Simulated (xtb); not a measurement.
# C2H6GeSi (SMILES C#[C][GeH2][SiH3]): a chain of runs

Wanted: a structure relaxation (GFN2-xTB), then vibrational wavenumbers, then the harmonic vibrations (GFN2-xTB) of C2H6GeSi. 

The results are computed with xtb 6.7.1 later snapshot.

## 1. The molecule

C2H6GeSi: 10 atoms, total charge 0, spin state singlet. As SMILES, `C#[C][GeH2][SiH3]`. The shape comes from GFN2-xTB, which is rough for such elements, and wasn't checked as a minimum. The run starts from this shape.

Bond lengths: C1–C2 1.203 Å, C2–Ge3 1.901 Å, Ge3–Si4 2.338 Å, C1–H5 1.053 Å, Ge3–H6 1.511 Å, Ge3–H7 1.512 Å, Si4–H8 1.463 Å, Si4–H9 1.463 Å, Si4–H10 1.463 Å. Some angles: C1–C2–Ge3 177.3°, C2–Ge3–Si4 112.4°, C2–C1–H5 178.7°, C2–Ge3–H6 103.7°, C2–Ge3–H7 103.7°, Si4–Ge3–H6 116.2°, Si4–Ge3–H7 116.2°, Ge3–Si4–H8 110.0°, Ge3–Si4–H9 110.2°, Ge3–Si4–H10 110.1°.

## 2. A geometry optimisation at GFN2-xTB (run 1)

File start.xyz:

```xyz
10

C     -1.57476000     1.04684000    -2.04751000
C     -0.63562000     0.85451000    -1.31999000
Ge     0.79216000     0.50838000    -0.11284000
Si     0.26316000    -1.16151000     1.43620000
H     -2.38154000     1.21892000    -2.70261000
H      1.11521000     1.86881000     0.45864000
H      1.96840000     0.22918000    -1.02018000
H     -0.04422000    -2.41122000     0.74063000
H     -0.89749000    -0.76384000     2.23237000
H      1.39470000    -1.39006000     2.33529000
```

On the command line:

```sh
xtb start.xyz -o vtight | tee start.out
```

Output:

```text
* xtb version 6.7.1
[...]
          :  # basis functions                  34          :
[...]
          :  # electrons                        22          :
[...]
          :  Hamiltonian                  GFN2-xTB          :
[...]
          :  net charge                          0          :
          :  unpaired electrons                  0          :
[...]
   *** convergence criteria satisfied after 13 iterations ***
[...]
   *** GEOMETRY OPTIMIZATION CONVERGED AFTER 13 ITERATIONS ***
[...]
   *** convergence criteria satisfied after 3 iterations ***
[...]
         ::                     SUMMARY                     ::
         :::::::::::::::::::::::::::::::::::::::::::::::::::::
         :: total energy             -10.911859639922 Eh    ::
         :: gradient norm              0.000034730479 Eh/a0 ::
         :: HOMO-LUMO gap              4.902180277545 eV    ::
         ::.................................................::
         :: SCC energy               -11.098930994944 Eh    ::
         :: -> isotropic ES            0.011674868041 Eh    ::
         :: -> anisotropic ES          0.002180008833 Eh    ::
         :: -> anisotropic XC          0.011356365753 Eh    ::
         :: -> dispersion             -0.006151757660 Eh    ::
         :: repulsion energy           0.187071355022 Eh    ::
         :: add. restraining           0.000000000000 Eh    ::
         :: total charge              -0.000000000000 e     ::
         :::::::::::::::::::::::::::::::::::::::::::::::::::::
[...]
          | TOTAL ENERGY              -10.911859639922 Eh   |
          | GRADIENT NORM               0.000034730479 Eh/α |
          | HOMO-LUMO GAP               4.902180277545 eV   |
           -------------------------------------------------
[...]
```

Standard error:

```text
normal termination of xtb
```

Wall time 0.07 s (1 thread of Arm Neoverse V2, shared host).

Steps, from the record of the run:

```csv
step,energy from the first frame kept (eV)
0,0.0000
1,0.0012
2,0.0000
3,0.0001
4,-0.0001
5,-0.0001
6,-0.0002
7,-0.0002
8,-0.0002
9,-0.0002
10,-0.0002
11,-0.0002
12,-0.0002
```

After the run. Bond lengths: C1–C2 1.203 Å, C2–Ge3 1.902 Å, Ge3–Si4 2.338 Å, C1–H5 1.053 Å, Ge3–H6 1.511 Å, Ge3–H7 1.511 Å, Si4–H8 1.463 Å, Si4–H9 1.463 Å, Si4–H10 1.463 Å. Some angles: C1–C2–Ge3 177.7°, C2–Ge3–Si4 112.8°, C2–C1–H5 179.2°, C2–Ge3–H6 103.6°, C2–Ge3–H7 103.6°, Si4–Ge3–H6 116.0°, Si4–Ge3–H7 116.0°, Ge3–Si4–H8 110.2°, Ge3–Si4–H9 110.2°, Ge3–Si4–H10 110.0°.

## 3. The harmonic vibrations at GFN2-xTB (run 2)

File xcontrol:

```
$chrg 0
$spin 0
$end
```

File input.xyz:

```xyz
10
start
C     -1.571237     1.051551    -2.059041
C     -0.642567     0.860443    -1.318160
Ge     0.784236     0.505760    -0.112072
Si     0.266152    -1.164807     1.439915
H     -2.376602     1.229090    -2.714447
H      1.111726     1.865062     0.460846
H      1.957537     0.225293    -1.021958
H     -0.039719    -2.417933     0.750048
H     -0.892472    -0.768975     2.240351
H      1.402946    -1.385473     2.334519
```

On the command line:

```sh
xtb input.xyz --gfn 2 --input xcontrol --hess | tee input.out
```

Output:

```text
* xtb version 6.7.1
[...]
          :  # basis functions                  34          :
[...]
          :  # electrons                        22          :
[...]
          :  Hamiltonian                  GFN2-xTB          :
[...]
          :  net charge                          0          :
          :  unpaired electrons                  0          :
[...]
   *** convergence criteria satisfied after 13 iterations ***
[...]
         ::                     SUMMARY                     ::
         :::::::::::::::::::::::::::::::::::::::::::::::::::::
         :: total energy             -10.911859639871 Eh    ::
         :: gradient norm              0.000036104186 Eh/a0 ::
         :: HOMO-LUMO gap              4.902192541286 eV    ::
         ::.................................................::
         :: SCC energy               -11.098930626885 Eh    ::
         :: -> isotropic ES            0.011675984121 Eh    ::
         :: -> anisotropic ES          0.002180020368 Eh    ::
         :: -> anisotropic XC          0.011356338368 Eh    ::
         :: -> dispersion             -0.006151773651 Eh    ::
         :: repulsion energy           0.187070987014 Eh    ::
         :: add. restraining           0.000000000000 Eh    ::
         :: total charge              -0.000000000000 e     ::
         :::::::::::::::::::::::::::::::::::::::::::::::::::::
[...]
        11        2.0000           -0.3864067             -10.5147 (HOMO)
        12                         -0.2062549              -5.6125 (LUMO)
[...]
          | TOTAL ENERGY              -10.911859639900 Eh   |
          | TOTAL ENTHALPY            -10.846803931827 Eh   |
          | TOTAL FREE ENERGY         -10.887925687536 Eh   |
          | GRADIENT NORM               0.000035950478 Eh/α |
[...]
```

Standard error:

```text
normal termination of xtb
```

It also wrote vibspectrum:

```text
$vibrational spectrum
#  mode     symmetry     wave number   IR intensity    selection rules
#                         cm**(-1)      (km*mol⁻¹)        IR
     1                      -0.00         0.00000          -
     2                      -0.00         0.00000          -
     3                       0.00         0.00000          -
     4                       0.00         0.00000          -
     5                       0.00         0.00000          -
     6                       0.00         0.00000          -
     7        a             22.30         0.02158         YES
     8        a             77.07         0.17980         YES
     9        a            200.30         0.50691         YES
    10        a            241.24        13.72361         YES
    11        a            312.43        50.38679         YES
    12        a            367.06         5.90500         YES
    13        a            470.06        39.40496         YES
    14        a            481.33         2.70421         YES
    15        a            513.23        29.54959         YES
    16        a            635.48         2.70507         YES
    17        a            649.44       190.89431         YES
    18        a            685.02       556.70856         YES
    19        a            688.98        53.91885         YES
    20        a            785.37       152.73620         YES
    21        a            785.52       345.34368         YES
    22        a            786.57       195.61273         YES
    23        a            869.86       128.89301         YES
    24        a           1890.32       363.00409         YES
    25        a           1944.22       540.63662         YES
    26        a           2180.47         6.91707         YES
    27        a           2253.84       155.01232         YES
    28        a           2260.10       337.65055         YES
    29        a           2262.72       411.50791         YES
    30        a           3339.13         0.85287         YES
$end
```

Wall time 0.22 s (1 thread of Arm Neoverse V2, shared host).

## 4. The harmonic vibrations at GFN2-xTB (intensities PTB) (run 3)

File .CHRG:

```
0
```

File .UHF:

```
0
```

File struc.xyz:

```xyz
10

C     -1.57123700     1.05155100    -2.05904100
C     -0.64256700     0.86044300    -1.31816000
Ge     0.78423600     0.50576000    -0.11207200
Si     0.26615200    -1.16480700     1.43991500
H     -2.37660200     1.22909000    -2.71444700
H      1.11172600     1.86506200     0.46084600
H      1.95753700     0.22529300    -1.02195800
H     -0.03971900    -2.41793300     0.75004800
H     -0.89247200    -0.76897500     2.24035100
H      1.40294600    -1.38547300     2.33451900
```

On the command line:

```sh
xtb struc.xyz --ptb --hess --raman > xtb.out
```

Output:

```text
* xtb version 6.7.1
[...]
          :  # basis functions                  34          :
[...]
          :  # electrons                        22          :
[...]
          :  Hamiltonian                  GFN2-xTB          :
[...]
          :  net charge                          0          :
          :  unpaired electrons                  0          :
[...]
   *** convergence criteria satisfied after 13 iterations ***
[...]
         ::                     SUMMARY                     ::
         :::::::::::::::::::::::::::::::::::::::::::::::::::::
         :: total energy             -10.911859639871 Eh    ::
         :: gradient norm              0.000036104186 Eh/a0 ::
         :: HOMO-LUMO gap              4.902192541286 eV    ::
         ::.................................................::
         :: SCC energy               -11.098930626885 Eh    ::
         :: -> isotropic ES            0.011675984121 Eh    ::
         :: -> anisotropic ES          0.002180020368 Eh    ::
         :: -> anisotropic XC          0.011356338368 Eh    ::
         :: -> dispersion             -0.006151773651 Eh    ::
         :: repulsion energy           0.187070987014 Eh    ::
         :: add. restraining           0.000000000000 Eh    ::
         :: total charge              -0.000000000000 e     ::
         :::::::::::::::::::::::::::::::::::::::::::::::::::::
[...]
        11        2.0000           -0.3864067             -10.5147 (HOMO)
        12                         -0.2062549              -5.6125 (LUMO)
[...]
          | TOTAL ENERGY              -10.911859639900 Eh   |
          | TOTAL ENTHALPY            -10.846803931827 Eh   |
          | TOTAL FREE ENERGY         -10.887925687536 Eh   |
          | GRADIENT NORM               0.000035950478 Eh/α |
[...]
```

Standard error:

```text
normal termination of xtb
```

Run time: 1.8 s. Hardware: 1 thread of Arm Neoverse V2, shared host.

## 5. What came out

```
                                       quantity          value
       run 1, GFN2-xTB: total energy at the end   -10.91186 Eh
                 run 1, GFN2-xTB: dipole moment         1.37 D
                   run 1, GFN2-xTB: HOMO energy      -10.51 eV
                   run 1, GFN2-xTB: LUMO energy       -5.61 eV
                 run 1, GFN2-xTB: HOMO–LUMO gap        4.90 eV
             run 1, GFN2-xTB: dispersion energy  -16.15 kJ/mol
run 1, GFN2-xTB: mean polarisability (D4 model)     80.8 bohr³
    run 2, GFN2-xTB: lowest harmonic wavenumber        22 cm⁻¹
   run 2, GFN2-xTB: highest harmonic wavenumber      3339 cm⁻¹
             run 2, GFN2-xTB: zero-point energy   147.8 kJ/mol
```

What this shows: The optimisation (run 1, GFN2-xTB) took 13 steps and changed the energy by -0.000 eV. Mulliken charges (run 1, GFN2-xTB) run from -0.10 on H10 to +0.44 on Si4. All 24 modes (run 2, GFN2-xTB) are real, though the softest (22 cm⁻¹) is within numerical noise. Mulliken charges (run 2, GFN2-xTB) run from -0.10 on H10 to +0.44 on Si4. All 24 modes (run 3, GFN2-xTB) are real, though the softest (22 cm⁻¹) is within numerical noise. Mulliken charges (run 3, GFN2-xTB) run from -0.10 on H10 to +0.44 on Si4.
